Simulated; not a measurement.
**Cd2TeO: from a guess to a relaxed structure**

The task: take a trial cell of Cd2TeO to zero force and stress.

Program: an electronic-structure code. Level of theory: DFT PBE, scalar-relativistic, plane waves, PAW. These are calculated values, not measurements.

## 1. Starting point

It takes space group P4/mmm (No. 123, tetragonal). The conventional cell has a = 3.414 Å, b = 3.414 Å, c = 8.026 Å, α = 90.00°, β = 90.00°, γ = 90.00°. Cd (site symmetry 4mm) has 4 O at 3.06 Å and 4 Te at 3.22 Å and 4 Cd at 3.41 Å as nearest neighbours. Te (site symmetry 4/mmm) has 8 Cd at 3.22 Å and 4 Te at 3.41 Å as nearest neighbours. O (site symmetry 4/mmm) is surrounded by 8 Cd at 3.06 Å.

As a file:

```
CELL_PARAMETERS angstrom
3.41403 0.00000 0.00000
0.00000 3.41403 0.00000
0.00000 0.00000 8.02621
ATOMIC_POSITIONS crystal
Cd 0.50000 0.50000 0.23391
Cd 0.50000 0.50000 0.76609
Te 0.00000 0.00000 0.50000
O 0.00000 0.00000 0.00000
```

The cell is invented: species swapped into a database cell of MnAlPd2 (P4/mmm, No. 123), with Te on the Mn sites, O on the Al sites and Cd on the Pd sites. The dimensions are guesses.

## 2. A first look at the guess

Contents of input.yaml:

```yaml
crystal:
  lattice:
    - [3.41402948, 0.0, 0.0]
    - [0.0, 3.41402948, 0.0]
    - [0.0, 0.0, 8.02620648]
  atoms:
    - { symbol: Cd, position: [0.5, 0.5, 0.23391099] }
    - { symbol: Cd, position: [0.5, 0.5, 0.76608901] }
    - { symbol: Te, position: [0.0, 0.0, 0.5] }
    - { symbol: O, position: [0.0, 0.0, 0.0] }
basis:
  ecutwfc: 420
kpoints:
  mp_grid: { grid: [6, 6, 2] }
hamiltonian:
  xc: pbe
scf:
  occupations: { method: gaussian, width: 0.1 }
  lower_state_search: "off"
output:
  forces: true
  stress: true
  eigenvalues: true
```

The run is started by

```sh
dft run input.yaml --threads 1 --pin off --max-ram 2560MiB --backend cpu --events-out ev --progress --plain --runs-dir out
```

The program printed (excerpt; [...] marks lines left out):

```text
[...]
SCF converged after 7 iterations
Free energy (F): -24052.899810 eV
[...]
E sigma→0 (E₀):  -24052.898403 eV
Entropy (-TS):   -0.002814 eV (-0.703 meV/atom)
Fermi energy:    9.600514 eV
[...]
--- Forces (eV/Å), atoms counted from 1 ---
  atom   1  Cd     0.00000000     0.00000000    -1.78032585
  atom   2  Cd     0.00000000     0.00000000     1.78032585
  atom   3  Te    -0.00000000    -0.00000000     0.00000000
  atom   4  O     -0.00000000     0.00000000     0.00000000
[...]
--- Stress (GPa, compression-positive) ---
       -3.810612       0.000000       0.000000
        0.000000      -3.810612       0.000000
        0.000000       0.000000     -11.084638
  P = ⅓ Tr σ = -6.2353 GPa (-62.353 kbar)
--- Band table (eV; the first three rows and the last of 20) ---
[...]
```

Run time: 6 s. Hardware: 1 thread of AMD EPYC (Zen 3), shared host; peak memory 0.4 GiB.

The probe gives pressure -6.2 GPa, largest force 1.78 eV/Å, gap on this mesh none (metal). A cheap, loose relaxation comes first.

## 3. A loose first relaxation

Changes to input.yaml since step 2:

```diff
@@ -23 +23,6 @@
   eigenvalues: true
+relax:
+  adjacent_minimum: "off"
+  f_tol: 0.04
+  max_steps: 70
+  cell: { stress_tol: 0.4 }
```

The run is started by

```sh
dft run input.yaml --threads 1 --pin off --max-ram 2560MiB --backend cpu --events-out ev --progress --plain --runs-dir out
```

The program printed:

```text
Warning: RAYON_NUM_THREADS=1 ignored (pool sized by the plan → 1); use --threads N
Engine: dft, x86_64-unknown-linux-gnu
Pseudopotentials: kind: paw
Pseudopotential: Cd, paw, valence charge 20, recommended cutoff 420 eV (normal), Cd.paw
Pseudopotential: Te, paw, valence charge 16, recommended cutoff 420 eV (normal), Te.paw
Pseudopotential: O, paw, valence charge 6, recommended cutoff 420 eV (normal), O.paw
Functional definition: PBE
  parameter kappa = 0.804
  parameter beta = 0.06672455060314922
  exchange = pbe_x(kappa = kappa, mu = beta*pi^2/3)
  correlation = pbe_c(beta = beta)
Crystal: 4 atoms, lattice volume = 93.550 Å³
Basis set: ecut = 420 eV, 1847 PW (Γ), exchange–correlation on 48×48×108 points (8 copies of the dense FFT grid, shifted against one another)
Bands: 38, of which v1, the nominal top of the filled ones, is band 31 counted from 1 (30 counted from 0)
Symmetry: 16 space group operations
Space group: P4/mmm (ITA 123), of the structure as read, at distance tolerance 4.5e-5 Å
k-points: 20 of 72
Non-local potential: Cd, projectors of the file, l = 0: 3, l = 1: 2, l = 2: 2, l = 3: 1
Non-local potential: Te, projectors of the file, l = 0: 2, l = 1: 2, l = 2: 2, l = 3: 2
Non-local potential: O, projectors of the file, l = 0: 2, l = 1: 2, l = 2: 1
PAW form: soft (Blöchl's): semilocal exchange-correlation on the pseudo side does not see the compensation charge
PAW one-centre angular grid: Cd, 590 points (default); XC on 64 Gauss nodes
PAW one-centre angular grid: Te, 590 points (default); XC on 64 Gauss nodes
PAW one-centre angular grid: O, 110 points (default); XC on 64 Gauss nodes
Initial density: superposition of atomic densities (neutral atoms: chi_scale 0, normalization atom), corrected by the library's trained network
Initial wavefunctions: pseudopotential atomic-orbital guess
Functional: x = pbe(κ = 0.804, μ = 0.2195149727645171), c = pbe(β = 0.06672455060314922)
SCF iter   1: F=—  HF=-24052.905020 eV  |F-HF|=—  |Δ(HF+E_count)|=         —  Δρ=3.20e-3  dr2=2.85e-2  ethr=1.77e-3  ⟨swp⟩=6.7  Hψ=2990  notcnv=0  defer=1
preconditioner: auto → Resta (q_TF=auto, 2.548 Å⁻¹)  ε∞=5.4  [insulator: Δε(μ)=0.220 eV  Ē_g=11.015 eV  σ=0.100 eV  W_gap=0.74  n_scr=26 (ndim 8)  ℏωp=23.0 eV  f_vac=0.000  D(μ)=0.62/eV (n_scr^D=2)  ε∞_Penn≈5.4]
SCF iter   2: F=—  HF=-24052.901906 eV  |F-HF|=—  |Δ(HF+E_count)|=   3.11e-3  Δρ=1.88e-3  dr2=1.12e-2  ethr=4.59e-5  ⟨swp⟩=1.6  Hψ=975  notcnv=0  defer=5
SCF iter   3: F=—  HF=-24052.899871 eV  |F-HF|=—  |Δ(HF+E_count)|=   2.03e-3  Δρ=3.09e-4  dr2=9.18e-5  ethr=1.80e-5  ⟨swp⟩=2.0  Hψ=1027  notcnv=0  defer=5
SCF iter   4: F=—  HF=-24052.899808 eV  |F-HF|=—  |Δ(HF+E_count)|=   6.27e-5  Δρ=1.23e-4  dr2=1.34e-5  ethr=1.48e-7  ⟨swp⟩=2.5  Hψ=1257  notcnv=0  defer=5
SCF iter   5: F=—  HF=-24052.899810 eV  |F-HF|=—  |Δ(HF+E_count)|=   2.05e-6  Δρ=4.13e-5  dr2=1.46e-6  ethr=2.16e-8  ⟨swp⟩=2.0  Hψ=1084  notcnv=0  defer=5
SCF iter   6: F=—  HF=-24052.899810 eV  |F-HF|=—  |Δ(HF+E_count)|=   3.01e-7  Δρ=9.91e-6  dr2=1.12e-7  ethr=2.36e-9  ⟨swp⟩=2.5  Hψ=1286  notcnv=0  defer=5
SCF iter   7: F=-24052.899810 eV  HF=-24052.899810 eV  |F-HF|=2.27e-9  |Δ(HF+E_count)|=   3.33e-8  Δρ=2.81e-6  dr2=1.35e-8  ethr=1.61e-10  ⟨swp⟩=8.7  Hψ=2983  notcnv=0
SCF 1 converged in 7 iterations: F = -24052.899810 eV  dr2 = 1.35e-8
relax step   1: F+E_penalty+E_count = -24052.89981007 eV  Δ(F+E_penalty+E_count) = +0.000e0 eV  max|allowed force component| = 1.780e0 eV/Å  Δτ_max = 0.0000 Å  P = -6.235 GPa  Ω = 93.550 Å³  (7 SCF iters, dr2 threshold 1.00e-7 eV, accepted)
Crystal: 4 atoms, lattice volume = 88.163 Å³
Basis set: ecut = 420 eV, 1681 PW (Γ), exchange–correlation on 48×48×108 points (8 copies of the dense FFT grid, shifted against one another)
Initial density: handed on by an earlier stage of this run
Initial wavefunctions: those handed on with the density
iter 1 solved again at ethr=1.84e-4 eV; its pass at ethr=3.10e-3 eV (dr2=1.14e-1 eV) is discarded
SCF iter   1: F=—  HF=-24053.787627 eV  |F-HF|=—  |Δ(HF+E_count)|=         —  Δρ=1.57e-2  dr2=1.18e-1  ethr=1.84e-4  ⟨swp⟩=1.1  Hψ=3642  notcnv=0
preconditioner: auto → Resta (q_TF=auto, 2.573 Å⁻¹)  ε∞=5.3  [insulator: Δε(μ)=0.149 eV  Ē_g=11.414 eV  σ=0.100 eV  W_gap=0.51  n_scr=26 (ndim 8)  ℏωp=23.7 eV  f_vac=0.000  D(μ)=2.04/eV (n_scr^D=16)  ε∞_Penn≈5.3]
SCF iter   2: F=—  HF=-24053.754387 eV  |F-HF|=—  |Δ(HF+E_count)|=   3.32e-2  Δρ=7.71e-3  dr2=2.21e-2  ethr=1.84e-4  ⟨swp⟩=2.0  Hψ=1216  notcnv=0
preconditioner: auto → Kerker (q_TF=auto, 2.573 Å⁻¹)  [metal: Δε(μ)=0.070 eV  Ē_g=11.343 eV  σ=0.100 eV  W_gap=0.35  n_scr=26 (ndim 8)  ℏωp=23.7 eV  f_vac=0.000  D(μ)=1.93/eV (n_scr^D=8)]
SCF iter   3: F=—  HF=-24053.749683 eV  |F-HF|=—  |Δ(HF+E_count)|=   4.70e-3  Δρ=1.79e-3  dr2=3.68e-3  ethr=3.57e-5  ⟨swp⟩=2.0  Hψ=1014  notcnv=0
SCF iter   4: F=—  HF=-24053.749475 eV  |F-HF|=—  |Δ(HF+E_count)|=   2.08e-4  Δρ=6.74e-4  dr2=1.74e-3  ethr=5.94e-6  ⟨swp⟩=1.0  Hψ=760  notcnv=0
SCF iter   5: F=—  HF=-24053.749247 eV  |F-HF|=—  |Δ(HF+E_count)|=   2.28e-4  Δρ=2.69e-4  dr2=3.50e-4  ethr=2.80e-6  ⟨swp⟩=2.2  Hψ=1099  notcnv=0
SCF iter   6: F=—  HF=-24053.749162 eV  |F-HF|=—  |Δ(HF+E_count)|=   8.44e-5  Δρ=6.87e-5  dr2=1.32e-5  ethr=5.64e-7  ⟨swp⟩=2.1  Hψ=975  notcnv=0
SCF iter   7: F=—  HF=-24053.749162 eV  |F-HF|=—  |Δ(HF+E_count)|=   7.09e-8  Δρ=2.13e-5  dr2=4.13e-7  ethr=2.12e-8  ⟨swp⟩=2.1  Hψ=1027  notcnv=0
SCF iter   8: F=-24053.749162 eV  HF=-24053.749162 eV  |F-HF|=1.18e-9  |Δ(HF+E_count)|=   8.26e-8  Δρ=5.16e-6  dr2=2.57e-8  ethr=6.45e-10  ⟨swp⟩=6.1  Hψ=2930  notcnv=0
SCF 2 converged in 8 iterations: F = -24053.749162 eV  dr2 = 2.57e-8
relax step   2: F+E_penalty+E_count = -24053.74916246 eV  Δ(F+E_penalty+E_count) = -8.494e-1 eV  max|allowed force component| = 1.155e0 eV/Å  Δτ_max = 0.1952 Å  P = -6.169 GPa  Ω = 88.163 Å³  energy of the carried Pulay correction = +5.839e-3 eV  (8 SCF iters, dr2 threshold 4.00e-7 eV, accepted)
Crystal: 4 atoms, lattice volume = 78.828 Å³
Basis set: ecut = 420 eV, 1569 PW (Γ), exchange–correlation on 48×48×108 points (8 copies of the dense FFT grid, shifted against one another)
iter 1 solved again at ethr=3.03e-4 eV; its pass at ethr=3.10e-3 eV (dr2=1.88e-1 eV) is discarded
SCF iter   1: F=—  HF=-24054.294994 eV  |F-HF|=—  |Δ(HF+E_count)|=         —  Δρ=1.61e-2  dr2=1.95e-1  ethr=3.03e-4  ⟨swp⟩=1.2  Hψ=3685  notcnv=0
preconditioner: auto → Kerker (q_TF=auto, 2.621 Å⁻¹)  [metal: Δε(μ)=0.056 eV  Ē_g=12.023 eV  σ=0.100 eV  W_gap=0.31  n_scr=26 (ndim 8)  ℏωp=25.1 eV  f_vac=0.000  D(μ)=1.80/eV (n_scr^D=8)]
SCF iter   2: F=—  HF=-24054.257302 eV  |F-HF|=—  |Δ(HF+E_count)|=   3.77e-2  Δρ=8.74e-3  dr2=6.09e-2  ethr=3.03e-4  ⟨swp⟩=2.0  Hψ=851  notcnv=0
SCF iter   3: F=—  HF=-24054.245799 eV  |F-HF|=—  |Δ(HF+E_count)|=   1.15e-2  Δρ=1.41e-3  dr2=2.11e-3  ethr=9.81e-5  ⟨swp⟩=2.0  Hψ=1215  notcnv=0
SCF iter   4: F=—  HF=-24054.245535 eV  |F-HF|=—  |Δ(HF+E_count)|=   2.64e-4  Δρ=5.87e-4  dr2=2.94e-4  ethr=3.41e-6  ⟨swp⟩=2.1  Hψ=1151  notcnv=0  defer=1
SCF iter   5: F=—  HF=-24054.245525 eV  |F-HF|=—  |Δ(HF+E_count)|=   1.02e-5  Δρ=2.07e-4  dr2=6.42e-5  ethr=4.75e-7  ⟨swp⟩=2.2  Hψ=1202  notcnv=0  defer=1
SCF iter   6: F=—  HF=-24054.245521 eV  |F-HF|=—  |Δ(HF+E_count)|=   3.48e-6  Δρ=6.94e-5  dr2=1.07e-5  ethr=1.04e-7  ⟨swp⟩=2.0  Hψ=1031  notcnv=0  defer=1
SCF iter   7: F=—  HF=-24054.245520 eV  |F-HF|=—  |Δ(HF+E_count)|=   1.30e-6  Δρ=2.05e-5  dr2=1.06e-6  ethr=1.72e-8  ⟨swp⟩=2.5  Hψ=1063  notcnv=0  defer=1
SCF iter   8: F=-24054.245520 eV  HF=-24054.245520 eV  |F-HF|=1.48e-8  |Δ(HF+E_count)|=   1.19e-7  Δρ=5.69e-6  dr2=2.34e-8  ethr=6.45e-10  ⟨swp⟩=6.8  Hψ=3022  notcnv=0
SCF 3 converged in 8 iterations: F = -24054.245520 eV  dr2 = 2.34e-8
relax step   3: F+E_penalty+E_count = -24054.24552005 eV  Δ(F+E_penalty+E_count) = -4.964e-1 eV  max|allowed force component| = 9.549e-2 eV/Å  Δτ_max = 0.1988 Å  P = -0.381 GPa  Ω = 78.828 Å³  energy of the carried Pulay correction = +1.683e-2 eV  (8 SCF iters, dr2 threshold 4.00e-7 eV, accepted)
[... 13 lines left out ...]
relax step   4: F+E_penalty+E_count = -24054.28581319 eV  Δ(F+E_penalty+E_count) = -4.029e-2 eV  max|allowed force component| = 2.989e-2 eV/Å  Δτ_max = 0.0187 Å  P = +1.755 GPa  Ω = 76.598 Å³  energy of the carried Pulay correction = +1.963e-2 eV  (7 SCF iters, dr2 threshold 4.00e-7 eV, accepted)
[... 12 lines left out ...]
relax step   5: F+E_penalty+E_count = -24054.29498517 eV  Δ(F+E_penalty+E_count) = -9.172e-3 eV  max|allowed force component| = 6.467e-3 eV/Å  Δτ_max = 0.0236 Å  P = -0.247 GPa  Ω = 79.117 Å³  energy of the carried Pulay correction = +1.647e-2 eV  (6 SCF iters, dr2 threshold 4.00e-7 eV, accepted)
[... 11 lines left out ...]
relax step   6: F+E_penalty+E_count = -24054.28595506 eV  Δ(F+E_penalty+E_count) = +9.030e-3 eV  max|allowed force component| = 6.624e-3 eV/Å  Δτ_max = 0.0000 Å  P = -0.398 GPa  Ω = 79.117 Å³  stress off target by 4.63e-1 GPa  SCF on the basis re-selected at this cell (its energy is not comparable with the rows above)  (6 SCF iters)
[... 13 lines left out ...]
relax step   7: F+E_penalty+E_count = -24054.28712380 eV  Δ(F+E_penalty+E_count) = -1.169e-3 eV  max|allowed force component| = 8.861e-3 eV/Å  Δτ_max = 0.0007 Å  P = +0.006 GPa  Ω = 78.683 Å³  energy of the carried Pulay correction = +5.591e-4 eV  (6 SCF iters, dr2 threshold 4.00e-7 eV, accepted)
iter 1 solved again at ethr=3.39e-8 eV; its pass at ethr=3.10e-3 eV (dr2=2.10e-5 eV) is discarded
SCF iter   1: F=—  HF=-24054.286455 eV  |F-HF|=—  |Δ(HF+E_count)|=         —  Δρ=3.55e-5  dr2=1.85e-7  ethr=3.39e-8  ⟨swp⟩=4.0  Hψ=4914  notcnv=0
preconditioner: auto → Kerker (q_TF=auto, 2.622 Å⁻¹)  [metal: Δε(μ)=0.083 eV  Ē_g=11.966 eV  σ=0.100 eV  W_gap=0.42  n_scr=26 (ndim 8)  ℏωp=25.1 eV  f_vac=0.000  D(μ)=1.17/eV (n_scr^D=4)]
SCF iter   2: F=—  HF=-24054.286434 eV  |F-HF|=—  |Δ(HF+E_count)|=   2.05e-5  Δρ=1.75e-5  dr2=3.89e-8  ethr=2.98e-10  ⟨swp⟩=2.0  Hψ=1120  notcnv=0
SCF iter   3: F=—  HF=-24054.286434 eV  |F-HF|=—  |Δ(HF+E_count)|=   8.33e-8  Δρ=2.72e-6  dr2=3.25e-9  ethr=6.28e-11  ⟨swp⟩=2.0  Hψ=1119  notcnv=0
iter 4 did not close the SCF: its close was put off for the readings that it lacked (scf_convergence_deferred on its scf_iter line)
SCF iter   4: F=-24054.286434 eV  HF=-24054.286434 eV  |F-HF|=2.36e-10  |Δ(HF+E_count)|=   1.62e-9  Δρ=4.58e-7  dr2=4.49e-10  ethr=5.24e-12  ⟨swp⟩=2.0  Hψ=1114  notcnv=0
iter 5 did not close the SCF: its close was put off for the readings that it lacked (scf_convergence_deferred on its scf_iter line)
SCF iter   5: F=-24054.286434 eV  HF=-24054.286434 eV  |F-HF|=1.02e-10  |Δ(HF+E_count)|=  3.64e-11  Δρ=2.57e-7  dr2=1.41e-10  ethr=1.00e-12  ⟨swp⟩=1.0  Hψ=760  notcnv=0
SCF iter   6: F=-24054.286434 eV  HF=-24054.286434 eV  |F-HF|=1.46e-11  |Δ(HF+E_count)|=  2.18e-11  Δρ=8.51e-8  dr2=1.66e-11  ethr=1.00e-12  ⟨swp⟩=2.9  Hψ=2272  notcnv=0
SCF 8 converged in 6 iterations: F = -24054.286434 eV  dr2 = 1.66e-11
relax step   8: F+E_penalty+E_count = -24054.28643446 eV  Δ(F+E_penalty+E_count) = +6.893e-4 eV  max|allowed force component| = 8.886e-3 eV/Å  Δτ_max = 0.0000 Å  P = +0.002 GPa  Ω = 78.683 Å³  stress off target by 4.61e-2 GPa  SCF on the basis re-selected at this cell (its energy is not comparable with the rows above)  (6 SCF iters)
basis re-selected at this cell: Δ(F+E_penalty+E_count) = +6.893e-4 eV, ΔP = -0.005 GPa vs the last step (what re-selecting the basis moved, of the pressure what is left beyond the Pulay correction that the steps carried, after the strain that the cell walked since its last selection, with what the two solves' SCF thresholds leave and, on support functions, any second-order correction that the steps lacked; it is no measure of the basis error at this ecutwfc). This SCF's stress stands 4.61e-2 GPa from its target on what of the cell is left free (relax.cell.stress_tol is 4.00e-1 GPa) and its largest allowed force component is 8.89e-3 eV/Å (relax.f_tol is 4.00e-2 eV/Å): within both
SCF converged after 6 iterations
Free energy (F): -24054.286434 eV
Harris-Foulkes:  -24054.286434 eV  (|F-HF|=1.46e-11)
Internal energy: -24054.280574 eV  (E = F + TS)
E sigma→0 (E₀):  -24054.283504 eV
Entropy (-TS):   -0.005861 eV (-1.465 meV/atom)
Fermi energy:    12.831236 eV
--- Per-component energies (eV) ---
  E_band       = -1032.169620
  E_kinetic    = 1361.613859
  E_local      = -7623.129345  (includes V_loc(G=0)·N_el)
  E_nonlocal   = -194.730012
  E_hartree    = 3780.192744
  E_xc         = -550.582465
  E_vxc        = -640.195199  (∫ρ·V_xc dr)
  E_paw        = -12986.556161  (= ΣΔE_a)
  E_vpaw       = -1496.116663  (= ΣTr[D̂ρ^β])
  E_aug_tail   = 0.002120  (compensation charges beyond the density's cutoff)
  E_ewald      = -7841.091313
  E_smearing   = -0.005861  (= −TS)
  E_closure    = 0.000000  (closes the sum)
  Σ components = -24054.286434   (vs F -24054.286434, Δ=0.00e0)
--- Forces (eV/Å), atoms counted from 1 ---
  atom   1  Cd    -0.00000000     0.00000000     0.00888571
  atom   2  Cd    -0.00000000     0.00000000    -0.00888571
  atom   3  Te    -0.00000000    -0.00000000     0.00000000
  atom   4  O     -0.00000000    -0.00000000     0.00000000
  max |Σ_I F_I| component: 3.25e-27 eV/Å
--- Stress (GPa, compression-positive) ---
       -0.020480       0.000000       0.000000
        0.000000      -0.020480       0.000000
        0.000000       0.000000       0.046096
  P = ⅓ Tr σ = 0.0017 GPa (0.017 kbar)
--- Band table (eV; the first three rows and the last of 20) ---
  k-point 0: bands = ["-90.0858", "-90.0827", "-51.1986", "-51.1561", "-51.1346", "-51.1346", "-51.1313", "-51.1313", "-24.6346", "-24.5714", "-24.5567", "-24.5419", "-24.5419", "-4.8483", "-0.5920", "3.3362", "3.4423", "3.5408", "3.8051", "3.9025", "3.9025", "4.3390", "4.3395", "4.3395", "4.3828", "6.0291", "8.9864", "9.9760", "10.6570", "10.6570", "14.2124", "14.2124", "15.5549", "15.7594", "19.0268", "19.3801", "21.9151", "21.9151"]
  k-point 1: bands = ["-90.0858", "-90.0827", "-51.1986", "-51.1561", "-51.1347", "-51.1347", "-51.1313", "-51.1313", "-24.6346", "-24.5714", "-24.5567", "-24.5419", "-24.5419", "-4.8463", "-0.6047", "3.3227", "3.4432", "3.5398", "3.8122", "3.9115", "3.9115", "4.3284", "4.3284", "4.3390", "4.3829", "6.2822", "8.1280", "10.6691", "10.6691", "11.4043", "12.8994", "14.1913", "14.1913", "18.9502", "19.0274", "19.3964", "22.0447", "22.0447"]
  k-point 2: bands = ["-90.0856", "-90.0826", "-51.1983", "-51.1558", "-51.1382", "-51.1348", "-51.1344", "-51.1310", "-24.6236", "-24.5754", "-24.5518", "-24.5463", "-24.5416", "-4.7710", "-0.2627", "3.3603", "3.5484", "3.6238", "3.8945", "3.9270", "3.9712", "4.2187", "4.2498", "4.3177", "4.3480", "6.4072", "8.4009", "10.1634", "10.7608", "10.9837", "11.6118", "14.5055", "15.2319", "16.4042", "19.2352", "19.5106", "20.6941", "22.4284"]
  k-point 19: bands = ["-90.0845", "-90.0814", "-51.1963", "-51.1541", "-51.1479", "-51.1479", "-51.1443", "-51.1443", "-24.6054", "-24.5577", "-24.5577", "-24.5398", "-24.5230", "-4.2987", "2.9507", "3.4347", "3.4347", "3.5989", "3.9195", "4.0049", "4.0049", "4.0152", "4.5391", "4.5735", "4.6036", "8.5824", "8.5824", "9.0324", "9.0324", "10.6948", "11.9784", "13.2105", "13.2120", "15.8583", "15.8583", "16.4784", "16.4784", "17.3543"]
--- Relaxed structure (6 steps of the walk, 6 accepted, 2 SCFs on fresh bases) ---
  F+E_penalty+E_count = -24054.28643446 eV   max|allowed force component| = 8.886e-3 eV/Å   (the final SCF, on the basis selected at the relaxed cell)
  cell:  # Å, volume = 78.6833 Å³
    - [3.187792208726899, -3.621035705634511e-35, 0.0]
    - [-3.621035705634511e-35, 3.187792208726899, 0.0]
    - [0.0, 0.0, 7.742883275292469]
  atoms:
    - { symbol: Cd, position: [0.49999999999999994, 0.49999999999999994, 0.17947783763972303] }
    - { symbol: Cd, position: [0.49999999999999994, 0.49999999999999994, 0.820522162360277] }
    - { symbol: Te, position: [7.753926243342782e-36, -4.80660791994073e-36, 0.4999999999999999] }
    - { symbol: O, position: [-2.1003086183122102e-35, 1.3152752331069905e-35, -1.0806621286777603e-19] }
```

It took 52 s on 1 thread of AMD EPYC (Zen 3), shared host; peak memory 0.42 GiB.

Relaxation path:

| step | E - E(step 1) (eV/cell) | largest force component (eV/Å) | pressure (GPa) | volume (Å³) |
| --- | --- | --- | --- | --- |
| 1 | 0.0000 | 1.7803 | -6.24 | 93.55 |
| 2 | -0.8494 | 1.1548 | -6.17 | 88.16 |
| 3 | -1.3457 | 0.0955 | -0.38 | 78.83 |
| 4 | -1.3860 | 0.0299 | 1.75 | 76.60 |
| 5 | -1.3952 | 0.0065 | -0.25 | 79.12 |
| 6 | -1.3861 | 0.0066 | -0.40 | 79.12 |
| 7 | -1.3873 | 0.0089 | 0.01 | 78.68 |
| 8 | -1.3866 | 0.0089 | 0.00 | 78.68 |

Step 1 is the start. Steps 6, 8 each repeat the geometry before them on a plane-wave basis chosen anew, so the energy can jump there without any move.

|  | before | after | change |
| --- | --- | --- | --- |
| a (Å) | 3.414 | 3.188 | -6.6 % |
| b (Å) | 3.414 | 3.188 | -6.6 % |
| c (Å) | 8.026 | 7.743 | -3.5 % |
| volume (Å³/atom) | 23.39 | 19.67 | -15.9 % |
| shortest distance (Å) | 3.058 | 2.648 | -13.4 % |
| space group (0.01 Å) | P4/mmm | P4/mmm | same |

Forces and stress were held to the start's 16 operations: a distortion of lower symmetry was not tested.

(Continued in part 2 of 2.)
